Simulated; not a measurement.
# CuF2, rutile type: one geometry, two states

An SCF can end in more than one state. Here CuF2, rutile type, a borrowed structure type, volume estimated, is run from each state found earlier: which lies lowest, and what else changes?

Method: DFT, LDA, with U_eff = 2.75 eV on Cu d, plane waves, PAW.

## (1) Geometry

It takes space group P4_2/mnm (No. 136, tetragonal). Conventional cell: a = 4.875 Å, b = 4.875 Å, c = 3.205 Å, α = 90.00°, β = 90.00°, γ = 90.00°. Around Cu (site symmetry mmm) lie 6 F at 2.10 Å. F (site symmetry m2m) is surrounded by 3 Cu at 2.10 Å.

Its coordinates follow in the input file.

The states: A, Cu1 up, Cu2 up (collinear spin); B, Cu1 up, Cu2 down (collinear spin). Each run reads its own saved solution as saved_state.

## (2) State A: the run

File input.yaml:

```yaml
crystal:
  lattice:
    - [4.87520189, 0.0, 0.0]
    - [0.0, 4.87520189, 0.0]
    - [0.0, 0.0, 3.20472214]
  atoms:
    - { symbol: Cu, position: [0.0, 0.0, 0.0], spin: 1.0 }
    - { symbol: Cu, position: [0.5, 0.5, 0.5], spin: 1.0 }
    - { symbol: F, position: [0.304, 0.304, 0.0] }
    - { symbol: F, position: [0.696, 0.696, 0.0] }
    - { symbol: F, position: [0.804, 0.196, 0.5] }
    - { symbol: F, position: [0.196, 0.804, 0.5] }
kpoints:
  mp_grid: { grid: [5, 5, 7], shift: [0, 0, 0] }
  band_path:
    path:
      - [0.0, 0.0, 0.0]
      - [0.0, 0.5, 0.0]
      - [0.5, 0.5, 0.0]
      - [0.0, 0.0, 0.0]
      - [0.0, 0.0, 0.5]
      - [0.0, 0.5, 0.5]
      - [0.5, 0.5, 0.5]
      - [0.0, 0.0, 0.5]
      - [0.0, 0.5, 0.0]
      - [0.0, 0.5, 0.5]
      - [0.5, 0.5, 0.0]
    npoints: 6
magnetization:
  spin_polarized: true
scf:
  occupations: { method: fermi_dirac }
  lower_state_search: "off"
  max_iter: 200
hamiltonian:
  pseudopotentials: { kind: paw }
  xc: lda
  hubbard:
    projectors: all-electron-ortho-atomic
    sites: [{ species: Cu, l: d, u_eff: 2.75 }]
basis:
  ecutwfc: 420
  fft_grid_basis: typed
output:
  forces: true
  stress: true
  eigenvalues: true
  bader: true
  populations: true
  elf: true
  write_potential: true
  volumetric_format: npy
  dos:
    e_range: [-12, 8]
    de: 0.05
    projected: { site_lists: { Cu: [Cu], F: [F] } }
checkpoint:
  read: saved_state
```

## (4) State B: the run

Changes to input.yaml since step 2:

```diff
@@ -7,3 +7,3 @@
     - { symbol: Cu, position: [0.0, 0.0, 0.0], spin: 1.0 }
-    - { symbol: Cu, position: [0.5, 0.5, 0.5], spin: 1.0 }
+    - { symbol: Cu, position: [0.5, 0.5, 0.5], spin: -1.0 }
     - { symbol: F, position: [0.304, 0.304, 0.0] }
@@ -14,16 +14,2 @@
   mp_grid: { grid: [5, 5, 7], shift: [0, 0, 0] }
-  band_path:
-    path:
-      - [0.0, 0.0, 0.0]
-      - [0.0, 0.5, 0.0]
-      - [0.5, 0.5, 0.0]
-      - [0.0, 0.0, 0.0]
-      - [0.0, 0.0, 0.5]
-      - [0.0, 0.5, 0.5]
-      - [0.5, 0.5, 0.5]
-      - [0.0, 0.0, 0.5]
-      - [0.0, 0.5, 0.0]
-      - [0.0, 0.5, 0.5]
-      - [0.5, 0.5, 0.0]
-    npoints: 6
 magnetization:
```

(Steps that only read results are left out.)

What does the calculation give? Wanted: for each run, free energy; largest site moment; size of the net moment; gap; pressure; largest force.

As calculated:

| state | free energy (meV/atom) | largest site moment (μB) | size of the net moment (μB/cell) | gap (eV) | pressure (GPa) | largest force (eV/Å) | SCF cycles |
| --- | --- | --- | --- | --- | --- | --- | --- |
| A | 0.0 | 0.69 | 2.00 | half-metal | -15.9 | 0.60 | 12 |
| B | 18.0 | 0.59 | 0.00 | metal | -15.6 | 0.90 | 14 |

What this shows: State A wins by 18.0 meV per atom over B. They differ in kind: A is a half-metal, B is a metal. Every run converged, so convergence alone does not show that a state is the lowest.

Run times: of two timed runs behind this (inputs of 6 atoms), the shorter took 60 s of wall time and the longer 61 s, on one thread (processor not recorded). The program was a development build.
